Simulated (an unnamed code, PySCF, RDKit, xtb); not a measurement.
# Which structure has the formula CH3BeClSi?

Task: start from the formula CH3BeClSi, draw up candidate structures, narrow them down in stages, and characterise the one that lies lowest at 400 K.

The funnel: GFN2-xTB relaxations, single points with a density functional, relaxations at B3LYP/6-31G*, harmonic vibrations, and a last energy at a higher level. All values are calculated.

7 further runs of the same task are left out: 7 set aside as unsound or not needed.

### 1 Possible bonding patterns

A program enumerates the bonding patterns with one Lewis structure each (two rings at most, one unusual centre or charged pair), with their diastereomers. O–O, O–halogen and N–halogen bonds and N–N–N chains are not drawn. That gives 44 candidates.

c050 [CH][SiH2][Be][Cl]; c054 [BeH][C][SiH2]Cl (triplet); c064 Cl[C@@H]1[Be][SiH2]1; c124 Cl[Si@@H]1[Be][CH2]1; c156 [BeH][Si@H-](=[CH+])Cl; c161 [BeH2-]/[Si+]=C\Cl; c167 C=[SiH][Be][Cl]; c240 Cl[Si+]1[BeH-][CH2]1; c285 [SiH2]=[CH][Be][Cl]; c288 [CH][Be][SiH2]Cl (triplet); c331 [Cl][Be-]1[CH2][SiH+]1; c352 [BeH2-]/[Si+]=C/Cl; c353 [BeH][SiH2][C]Cl (triplet); c367 [Cl][Be-]1[CH+][SiH2]1; c412 [BeH][Si]CCl (triplet); c422 C[Si][Be][Cl] (triplet); c429 [SiH][Be][CH2]Cl (triplet); c445 [CH][SiH2][Be][Cl] (triplet); c460 [CH][Be][SiH2]Cl; c461 [BeH][C](=[SiH2])Cl; c466 [SiH3][C][Be][Cl] (triplet); c498 [BeH][CH2][Si]Cl (triplet); c508 [BeH][Si]CCl; c516 [BeH]/[CH]=[SiH]\Cl; c530 [BeH][Si](=C)Cl; c531 [SiH][CH2][Be][Cl]; c563 [CH3][Be][Si]Cl; c586 [SiH3][C][Be][Cl]; c590 [CH3][Be][Si]Cl (triplet); c597 [BeH][SiH2][C]Cl; c635 [SiH3][Be][C]Cl; c637 [BeH]/[SiH]=C/Cl; c687 C[Si][Be][Cl]; c699 Cl[C@@H]1[BeH-][SiH+]1; c755 [SiH][Be][CH2]Cl; c761 [BeH][CH2][Si]Cl; c767 [BeH][C@H]([SiH])Cl; c803 [BeH][C@H]([SiH])Cl (triplet); c826 [SiH3][Be][C]Cl (triplet); c841 C=[Si+][BeH-][Cl]; and 4 more.

Candidates are built by distance geometry, with a force field where one applies, in up to four conformers (letters a to d). 10 starts with atoms placed at random are added, to find patterns that the rules miss.

### 2 First filter: tight binding

All 57 starts are relaxed the same way. One of them, c761a (enumerated, embedded by distance geometry and UFF), in full:

File start.xyz:

```xyz
7
c761a
C      1.030521     1.005376    -0.063549
Be    -0.162371    -0.114496     0.146417
Cl    -0.220930     2.723253    -2.514207
Si     0.637719     2.741526    -0.614849
H     -1.019493    -0.238887    -0.961019
H      1.678336     0.534381    -0.787168
H      1.493691     1.045791     0.944936
```

Command:

```
xtb start.xyz --gfn 2 --opt
```

Output (excerpt; [...] marks lines left out):

```text
* xtb version 6.7.1
[...]
          :  # basis functions                  31          :
[...]
          :  # electrons                        20          :
[...]
          :  Hamiltonian                  GFN2-xTB          :
[...]
          :  net charge                          0          :
          :  unpaired electrons                  0          :
[...]
   *** convergence criteria satisfied after 32 iterations ***
[...]
   *** GEOMETRY OPTIMIZATION CONVERGED AFTER 15 ITERATIONS ***
[...]
   *** convergence criteria satisfied after 3 iterations ***
[...]
         ::                     SUMMARY                     ::
         :::::::::::::::::::::::::::::::::::::::::::::::::::::
         :: total energy             -10.628161731576 Eh    ::
         :: gradient norm              0.000738843051 Eh/a0 ::
         :: HOMO-LUMO gap              2.367097759236 eV    ::
         ::.................................................::
         :: SCC energy               -10.693692980155 Eh    ::
         :: -> isotropic ES           -0.025004910673 Eh    ::
         :: -> anisotropic ES         -0.000759257135 Eh    ::
         :: -> anisotropic XC         -0.016850795958 Eh    ::
         :: -> dispersion             -0.004769413874 Eh    ::
         :: repulsion energy           0.065531248579 Eh    ::
         :: add. restraining           0.000000000000 Eh    ::
         :: total charge               0.000000000000 e     ::
         :::::::::::::::::::::::::::::::::::::::::::::::::::::
[...]
        10        2.0000           -0.3432816              -9.3412 (HOMO)
        11                         -0.2562923              -6.9741 (LUMO)
[...]
          | TOTAL ENERGY              -10.628161731576 Eh   |
          | GRADIENT NORM               0.000738843051 Eh/α |
          | HOMO-LUMO GAP               2.367097759236 eV   |
           -------------------------------------------------
[...]
```

### 3 What the search left

52 of the 57 relaxations converged; 13 ended on a minimum already found. 39 distinct structures remain, the lowest 22 here:

| label | start | SMILES after | spin | energy (kcal/mol) | note |
| --- | --- | --- | --- | --- | --- |
| c530a | drawn | [CH2][Si][BeH][Cl] ‡ | singlet | 0.0 | bonds changed |
| c240a | drawn and random | [BeH]1[CH2][Si][Cl]1 ‡ | singlet | 3.6 | bonds changed |
| c240b | drawn | [Cl][Si]1[BeH][CH2]1 ‡ | singlet | 12.1 |  |
| c156a | drawn | [BeH]1[CH][SiH][Cl]1 ‡ | singlet | 12.8 | bonds changed |
| c965a | drawn | [BeH]/[CH]=[SiH]/Cl | singlet | 16.5 |  |
| c050a | drawn | [SiH2]=[CH][Be][Cl] | singlet | 16.9 | bonds changed |
| c331a | drawn and random | [Cl][Be]1[CH2][SiH]1 ‡ | singlet | 20.5 |  |
| c167a | drawn | C=[SiH][Be][Cl] | singlet | 20.7 |  |
| c841a | drawn | C[Si][Be][Cl] | singlet | 23.7 | bonds changed |
| c580 | random | [BeH2]1[Si][CH][Cl]1 ‡ | singlet | 26.3 |  |
| c531a | drawn | [SiH][CH2][Be][Cl] | singlet | 28.4 |  |
| c699a | drawn | [BeH]1[SiH][CH][Cl]1 ‡ | singlet | 32.2 | bonds changed |
| c461a | drawn | [SiH2][C]1[BeH][Cl]1 ‡ | singlet | 34.3 | bonds changed |
| c969a | drawn | [Be]1[CH][SiH2][Cl]1 ‡ | singlet | 34.7 | bonds changed |
| c563a | drawn | [CH3][Be]1[Si][Cl]1 ‡ | singlet | 35.1 | bonds changed |
| c767a | drawn | [SiH][CH]1[BeH][Cl]1 ‡ | singlet | 42.5 | bonds changed |
| c508a | drawn | [BeH]1[Si][CH2][Cl]1 ‡ | singlet | 44.4 | bonds changed |
| c124a | drawn and random | Cl[Si@@H]1[Be][CH2]1 | singlet | 47.6 |  |
| c637a | drawn | [BeH]/[SiH]=C/Cl | singlet | 48.1 |  |
| c590a | drawn | [CH3][Be]([Si])[Cl] ‡ | triplet | 50.6 | bonds changed |
| c498a | drawn | [CH2]1[BeH]2[Cl][Si]12 ‡ | triplet | 53.8 | bonds changed |
| c820 | random | [BeH]1[CH2][Cl][Si]1 ‡ | singlet | 57.6 |  |

‡ marks the bonded skeleton alone, with all bonds drawn single: no Lewis structure was assigned that passes a check against the bond lengths.

GFN2-xTB has no spin polarisation, so it can't rank spin states and is rough for open shells.

### 4 Screening with a density functional

A choice of the minima (the low ones first, few conformers of a pattern, up to a cap) and the lowest that fell apart get a single point at r2SCAN-D4/def2-SVP on the tight-binding geometry, and one at HF/STO-3G for comparison. The lowest singlets are also tried as triplets at the same geometry (label ending in t). The first, c530a:

File input.yaml:

```yaml
basis:
  gaussian:
    orbitals: def2-SVP
crystal:
  periodic: [false, false, false]
  atoms:
    - {symbol: C, position_ang: [1.107787, -0.660504, 0.638336]}
    - {symbol: Be, position_ang: [1.075673, 1.239512, -2.707652]}
    - {symbol: Cl, position_ang: [2.949418, 0.804427, -2.528740]}
    - {symbol: Si, position_ang: [0.681819, 0.242235, -0.806884]}
    - {symbol: H, position_ang: [0.394890, 1.866224, -3.607670]}
    - {symbol: H, position_ang: [0.388854, -0.951320, 1.389125]}
    - {symbol: H, position_ang: [2.119412, -0.975699, 0.854762]}
hamiltonian:
  xc: {name: r2SCAN}
  dispersion: d4
scf:
  lower_state_search: "off"
```

Command:

```
dft run input.yaml --threads 1 --pin off --max-ram 2610MiB --events-out events.jsonl --progress --plain --runs-dir runs
```

Output (excerpt; [...] marks lines left out):

```text
Warning: RAYON_NUM_THREADS=1 ignored (pool sized by the plan → 1); use --threads N
Functional definition: r2SCAN
  name "r2SCAN"
[...]
857 factors; their error is unknown
[...]
mean field -21876.31279612 eV, -803.9396669599 hartree, gradient 1.8e-6 eV, S^2 0.000000; 0 other end points of the search recorded, 0 dependent functions left out
reference -21876.31280859 eV, -803.9396674182 hartree; 22, 22 occupied and 52, 52 virtual orbitals, 857 factors
Total energy: -21876.35135886 eV, -803.9410841147 hartree
Checks for a lower state left out: stability, starts, cluster_reference, orbital_swaps, neighbouring_geometries, increment
```

Wall time 4.5 s (1 thread of AMD EPYC (Zen 3), shared host).

Relative energies in kcal/mol, each column from its lowest structure that stays in one piece:

| label | SMILES | spin | GFN2-xTB | HF/STO-3G | r2SCAN-D4/def2-SVP |
| --- | --- | --- | --- | --- | --- |
| c050a | [SiH2]=[CH][Be][Cl] | singlet | 16.9 | 21.6 | 0.0 |
| c167a | C=[SiH][Be][Cl] | singlet | 20.7 | 23.4 | 7.4 |
| c240a | [BeH]1[CH2][Si][Cl]1 ‡ | singlet | 3.6 | 0.0 | 18.2 |
| c965a | [BeH]/[CH]=[SiH]/Cl | singlet | 16.5 | 53.1 | 24.6 |
| c331a | [Cl][Be]1[CH2][SiH]1 ‡ | singlet | 20.5 | 20.9 | 26.8 |
| c841a | C[Si][Be][Cl] | singlet | 23.7 | 11.6 | 28.0 |
| c156a | [BeH]1[CH][SiH][Cl]1 ‡ | singlet | 12.8 | 53.8 | 33.1 |
| c240b | [Cl][Si]1[BeH][CH2]1 ‡ | singlet | 12.1 | 38.5 | 36.1 |
| c530a | [CH2][Si][BeH][Cl] ‡ | singlet | 0.0 | 49.3 | 38.9 |
| c167at | C=[SiH][Be][Cl] | triplet | – | – | 47.3 |
| c050at | [SiH2]=[CH][Be][Cl] | triplet | – | – | 52.0 |
| c240at | [BeH]1[CH2][Si][Cl]1 ‡ | triplet | – | – | 52.3 |
| c352a | [Cl][CH]1[Be][Si]1.[H][H] ‡ | singlet | 131.6 | 161.0 | 133.4 |

‡ marks the bonded skeleton alone, with all bonds drawn single: no Lewis structure was assigned that passes a check against the bond lengths.

### 5 Relaxing the best candidates

3 candidates are relaxed at B3LYP/6-31G* (chosen among the lowest in one piece). The first, c050a:

File input.yaml:

```yaml
crystal:
  periodic: [false, false, false]
  atoms:
    - symbol: C
      position_ang: [0.382856, -0.047144, -1.359008]
    - symbol: Be
      position_ang: [-0.621419, -1.213857, -0.730553]
    - symbol: Cl
      position_ang: [-1.742834, -2.449775, -0.085009]
    - symbol: Si
      position_ang: [0.173362, 1.200804, -2.589497]
    - symbol: H
      position_ang: [1.390940, -0.009299, -0.950699]
    - symbol: H
      position_ang: [1.191204, 2.158388, -3.023062]
    - symbol: H
      position_ang: [-1.054815, 1.438950, -3.341410]
basis:
  gaussian: {orbitals: 6-31G_st_-spherical.json}
hamiltonian: {xc: {name: B3LYP}}
scf: {lower_state_search: "off"}
relax: {f_tol: 0.003}
```

The basis set 6-31G* is read from a file made from the Basis Set Exchange's data (not shown).

Command:

```
dft run input.yaml --threads 1 --pin off --max-ram 2610MiB --events-out events.jsonl --progress --plain --runs-dir runs
```

Output (excerpt; [...] marks lines left out):

```text
Warning: RAYON_NUM_THREADS=1 ignored (pool sized by the plan → 1); use --threads N
[...]
Functional definition: B3LYP
  name "B3LYP"
[...]
777 factors; integrals over basis functions are off by at most 4.1e-4 eV
[...]
mean field -21888.22727505 eV, -804.3775159849 hartree, gradient 4.0e-6 eV, S^2 0.000000; 0 other end points of the search recorded, 0 dependent functions left out
[...]
Atom 3 at     0.169349     1.139987    -2.536142 Å, force     0.000450     0.001123    -0.001189 eV/Å
Atom 4 at     1.524752    -0.000952    -0.903381 Å, force     0.000629     0.000461    -0.001113 eV/Å
Atom 5 at     1.119577     2.156250    -3.052356 Å, force     0.000813     0.000336     0.000320 eV/Å
Atom 6 at    -1.159843     1.217578    -3.184941 Å, force    -0.001118    -0.000421    -0.000389 eV/Å
Dipole moment:     0.261281     0.364674    -0.219751 e Å
Checks for a lower state left out: stability, starts, cluster_reference, orbital_swaps, neighbouring_geometries, increment
```

Run time: 76 s. Hardware: 1 thread of AMD EPYC (Zen 3), shared host.

Energy change by step (eV): 0.0000, -0.0774, -0.0913, -0.0979, -0.0989, -0.1024, -0.1038, -0.1038, -0.1038, -0.1038, -0.1038.

After the run. Bond lengths: C1–Be2 1.638 Å, Be2–Cl3 1.817 Å, C1–Si4 1.716 Å, C1–H5 1.092 Å, Si4–H6 1.484 Å, Si4–H7 1.481 Å. Angles: C1–Be2–Cl3 178.6°, Be2–C1–Si4 122.3°, Be2–C1–H5 121.3°, Si4–C1–H5 116.5°, C1–Si4–H6 125.5°, C1–Si4–H7 121.8°, H6–Si4–H7 112.7°.

### 6 Ranking at B3LYP/6-31G*

| label | spin | r2SCAN-D4/def2-SVP (kcal/mol) | B3LYP/6-31G*, relaxed (kcal/mol) | time |
| --- | --- | --- | --- | --- |
| c050a | singlet | 0.0 | 0.0 | 76 s |
| c167a | singlet | 7.4 | 6.6 | 59 s |
| c240a | singlet | 18.2 | 16.2 | 59 s |

c050a: Bond lengths: C1–Be2 1.638 Å, Be2–Cl3 1.817 Å, C1–Si4 1.716 Å, C1–H5 1.092 Å, Si4–H6 1.484 Å, Si4–H7 1.481 Å. Angles: C1–Be2–Cl3 178.6°, Be2–C1–Si4 122.3°, Be2–C1–H5 121.3°, Si4–C1–H5 116.5°, C1–Si4–H6 125.5°, C1–Si4–H7 121.8°, H6–Si4–H7 112.7°.

c167a: Bond lengths: Be2–Cl3 1.805 Å, C1–Si4 1.730 Å, Be2–Si4 2.144 Å, C1–H5 1.088 Å, C1–H6 1.088 Å, Si4–H7 1.489 Å. Angles: Cl3–Be2–Si4 179.4°, C1–Si4–Be2 122.6°, C1–Si4–H7 116.0°, Be2–Si4–H7 121.4°, Si4–C1–H5 123.1°, Si4–C1–H6 122.5°, H5–C1–H6 114.4°.

c240a: Bond lengths: C1–Be2 1.806 Å, Be2–Cl3 2.084 Å, C1–Si4 1.798 Å, Cl3–Si4 2.338 Å, Be2–H5 1.337 Å, C1–H6 1.103 Å, C1–H7 1.091 Å. Some angles: C1–Be2–Cl3 95.0°, Be2–C1–Si4 90.2°, Be2–Cl3–Si4 70.2°, C1–Si4–Cl3 87.0°, C1–Be2–H5 141.2°, Cl3–Be2–H5 123.4°, Be2–C1–H6 83.9°, Be2–C1–H7 125.4°, Si4–C1–H6 122.2°, Si4–C1–H7 118.9°.

### 7 Vibrations and thermal terms

The lowest few in one piece go on as finalists. Harmonic vibrations at B3LYP/6-31G* test each finalist and give the zero-point energy and the thermal terms. The first, c050a:

File input.yaml:

```yaml
crystal:
  periodic: [false, false, false]
  atoms:
    - symbol: C
      position_ang: [0.516889, -0.022142, -1.322715]
    - symbol: Be
      position_ang: [-0.594860, -1.110978, -0.810122]
    - symbol: Cl
      position_ang: [-1.856571, -2.301676, -0.269581]
    - symbol: Si
      position_ang: [0.169349, 1.139987, -2.536142]
    - symbol: H
      position_ang: [1.524752, -0.000952, -0.903381]
    - symbol: H
      position_ang: [1.119577, 2.156250, -3.052356]
    - symbol: H
      position_ang: [-1.159843, 1.217578, -3.184941]
basis:
  gaussian:
    orbitals: 6-31G_st_-spherical.json
hamiltonian:
  xc: {name: B3LYP}
scf:
  lower_state_search: off
phonons: {}
```

The basis set 6-31G* is read from a file made from the Basis Set Exchange's data (not shown).

Command:

```
dft run input.yaml --threads 1 --pin off --max-ram 2610MiB --events-out events.jsonl --progress --plain --runs-dir runs
```

Output (excerpt; [...] marks lines left out):

```text
Warning: RAYON_NUM_THREADS=1 ignored (pool sized by the plan → 1); use --threads N
[... 2 set-up lines as earlier in the session ...]
[...]
778 factors; integrals over basis functions are off by at most 3.9e-4 eV
[...]
mean field -21888.33107366 eV, -804.3813305132 hartree, gradient 6.7e-6 eV, S^2 0.000000; 0 other end points of the search recorded, 0 dependent functions left out
[...]
Atom 5 at     1.119577     2.156250    -3.052356 Å, force     0.000822     0.000336     0.000323 eV/Å
Atom 6 at    -1.159843     1.217578    -3.184941 Å, force    -0.001105    -0.000417    -0.000388 eV/Å
Dipole moment:     0.261281     0.364673    -0.219751 e Å
Vibrations: 81.38 186.77 313.49 360.14 448.04 526.15 663.15 762.61 932.50 969.86 1012.52 1238.90 2266.11 2295.40 3147.18 cm⁻¹, zero-point energy 0.942541 eV
Checks for a lower state left out: stability, starts, cluster_reference, orbital_swaps, neighbouring_geometries, increment
```

It took 2.9 min on 1 thread of AMD EPYC (Zen 3), shared host.

### 8 Thermal terms of the finalists

At 400 K and 1 atm, ideal gas, rigid rotor and harmonic oscillator:

| label | SMILES | spin | point group | lowest mode (cm⁻¹) | zero-point (kcal/mol) | G − E (kcal/mol) |
| --- | --- | --- | --- | --- | --- | --- |
| c050a | [SiH2]=[CH][Be][Cl] | singlet | Cs | 81 | 21.7 | -5.0 |
| c167a | C=[SiH][Be][Cl] | singlet | Cs | 94 | 23.2 | -3.8 |
| c240a | [BeH]1[CH2][Si][Cl]1 ‡ | singlet | C1 | 208 | 22.4 | -3.9 |

Chiral structures get −RT ln 2 for their mirror image.

‡ marks the bonded skeleton alone, with all bonds drawn single: no Lewis structure was assigned that passes a check against the bond lengths.

### 9 Energies at the top level

Each finalist gets a single point at CCSD(T)/def2-TZVP.

c050a, CCSD(T)/def2-TZVP:

File input.yaml:

```yaml
crystal:
  periodic: [false, false, false]
  atoms:
    - {symbol: C, position_ang: [0.516889, -0.022142, -1.322715]}
    - {symbol: Be, position_ang: [-0.594860, -1.110978, -0.810122]}
    - {symbol: Cl, position_ang: [-1.856571, -2.301676, -0.269581]}
    - {symbol: Si, position_ang: [0.169349, 1.139987, -2.536142]}
    - {symbol: H, position_ang: [1.524752, -0.000952, -0.903381]}
    - {symbol: H, position_ang: [1.119577, 2.156250, -3.052356]}
    - {symbol: H, position_ang: [-1.159843, 1.217578, -3.184941]}
basis:
  gaussian:
    orbitals: def2-TZVP
correlation:
  method: ccsd_t
  frozen_orbitals: {C: 1, Cl: 5, Be: 0, H: 0, Si: 5}
```

Command:

```
dft run input.yaml --threads 1 --pin off --max-ram 2610MiB --events-out events.jsonl --progress --plain --runs-dir runs
```

Output (excerpt; [...] marks lines left out):

```text
Warning: RAYON_NUM_THREADS=1 ignored (pool sized by the plan → 1); use --threads N
Functional definition: HF
  name "HF"
[...]
930 factors; integrals over basis functions are off by at most 8.9e-4 eV
[...]
mean field -21844.05440052 eV, -802.7541927873 hartree, gradient 2.7e-6 eV, S^2 0.000000; 0 other end points of the search recorded, 0 dependent functions left out; unrestricted orbitals would lower it
11 core orbitals not correlated, not the lowest: weight in the atoms' cores, before any rotation towards them, 1.000 or more for the frozen orbitals, at most 0.000 for the correlated occupied ones
reference -21844.05440052 eV, -802.7541927873 hartree; 11, 11 occupied and 120, 120 virtual orbitals, 930 factors
second order -14.22779693 eV of doubles, -0.00000000 eV of singles
cycle   1  -15.05350069 eV  change   -8.3e-1 eV  update   8.7e-2
[...]
cycle  10  -15.51854994 eV  change    1.4e-5 eV  update   1.1e-5
perturbative correction -0.67126500 eV, -0.0246685339 hartree
Total energy: -21860.24421546 eV, -803.3491575126 hartree
```

Wall time 57 s (1 thread of AMD EPYC (Zen 3), shared host); peak memory 0.82 GiB.

### 10 c167a at CCSD(T)/def2-TZVP

File input.yaml:

```yaml
crystal:
  periodic: [false, false, false]
  atoms:
    - symbol: C
      position_ang: [-1.003839, 1.963030, 0.781884]
    - symbol: Be
      position_ang: [-0.198421, -1.331089, 0.479165]
    - symbol: Cl
      position_ang: [-0.577003, -3.093782, 0.402942]
    - symbol: Si
      position_ang: [0.229547, 0.767513, 0.572427]
    - symbol: H
      position_ang: [-0.794778, 3.029541, 0.830143]
    - symbol: H
      position_ang: [-2.056514, 1.706565, 0.876404]
    - symbol: H
      position_ang: [1.622827, 1.280298, 0.458521]
basis:
  gaussian:
    orbitals: def2-TZVP
correlation:
  method: ccsd_t
  frozen_orbitals: {C: 1, Cl: 5, Be: 0, H: 0, Si: 5}
```

Command:

```
dft run input.yaml --threads 1 --pin off --max-ram 2610MiB --events-out events.jsonl --progress --plain --runs-dir runs
```

Output (excerpt; [...] marks lines left out):

```text
Warning: RAYON_NUM_THREADS=1 ignored (pool sized by the plan → 1); use --threads N
[... 2 set-up lines as earlier in the session ...]
[...]
931 factors; integrals over basis functions are off by at most 1.4e-3 eV
[...]
mean field -21843.68970340 eV, -802.7407904154 hartree, gradient 2.8e-6 eV, S^2 0.000000; 0 other end points of the search recorded, 0 dependent functions left out; unrestricted orbitals would lower it
11 core orbitals not correlated, not the lowest: weight in the atoms' cores, before any rotation towards them, 1.000 or more for the frozen orbitals, at most 0.000 for the correlated occupied ones
reference -21843.68970340 eV, -802.7407904154 hartree; 11, 11 occupied and 120, 120 virtual orbitals, 931 factors
second order -14.21856018 eV of doubles, -0.00000000 eV of singles
cycle   1  -15.09964201 eV  change   -8.8e-1 eV  update   9.3e-2
[...]
cycle  10  -15.59674227 eV  change    1.8e-5 eV  update   1.4e-5
perturbative correction -0.69574860 eV, -0.0255682893 hartree
Total energy: -21859.98219427 eV, -803.3395284113 hartree
```

Wall time 59 s (1 thread of AMD EPYC (Zen 3), shared host); peak memory 0.82 GiB.

For c050a, c167a the log finds that unrestricted Hartree-Fock orbitals lie lower, a sign to watch the closed-shell reference there.

### 11 The ranking

Energies in kcal/mol from c050a; G adds the thermal terms to the CCSD(T)/def2-TZVP energy. The columns left of the relaxed level are at the tight-binding geometries.

| label | SMILES | spin | GFN2-xTB | HF/STO-3G | r2SCAN-D4/def2-SVP | B3LYP/6-31G* | HF/def2-TZVP | MP2/def2-TZVP | CCSD(T)/def2-TZVP | G | share at equilibrium | T1 |
| --- | --- | --- | --- | --- | --- | --- | --- | --- | --- | --- | --- | --- |
| c050a | [SiH2]=[CH][Be][Cl] | singlet | 0.0 | 0.0 | 0.0 | 0.0 | 0.0 | 0.0 | 0.0 | 0.0 | 100.0 % | 0.013 |
| c167a | C=[SiH][Be][Cl] | singlet | 3.8 | 1.8 | 7.4 | 6.6 | 8.4 | 8.6 | 6.0 | 7.3 | < 0.1 % | 0.013 |
| c240a | [BeH]1[CH2][Si][Cl]1 ‡ | singlet | -13.2 | -21.6 | 18.2 | 16.2 | 20.2 | 15.6 | 14.3 | 15.4 | < 0.1 % | 0.013 |

‡ marks the bonded skeleton alone, with all bonds drawn single: no Lewis structure was assigned that passes a check against the bond lengths.

Lowest found: c050a, `[SiH2]=[CH][Be][Cl]`, a singlet of point group Cs. Bond lengths: C1–Be2 1.638 Å, Be2–Cl3 1.817 Å, C1–Si4 1.716 Å, C1–H5 1.092 Å, Si4–H6 1.484 Å, Si4–H7 1.481 Å. Angles: C1–Be2–Cl3 178.6°, Be2–C1–Si4 122.3°, Be2–C1–H5 121.3°, Si4–C1–H5 116.5°, C1–Si4–H6 125.5°, C1–Si4–H7 121.8°, H6–Si4–H7 112.7°.

```xyz
7

C     0.5169   -0.0221   -1.3227
Be   -0.5949   -1.1110   -0.8101
Cl   -1.8566   -2.3017   -0.2696
Si    0.1693    1.1400   -2.5361
H     1.5248   -0.0010   -0.9034
H     1.1196    2.1562   -3.0524
H    -1.1598    1.2176   -3.1849
```

(Continued in part 2 of 2.)
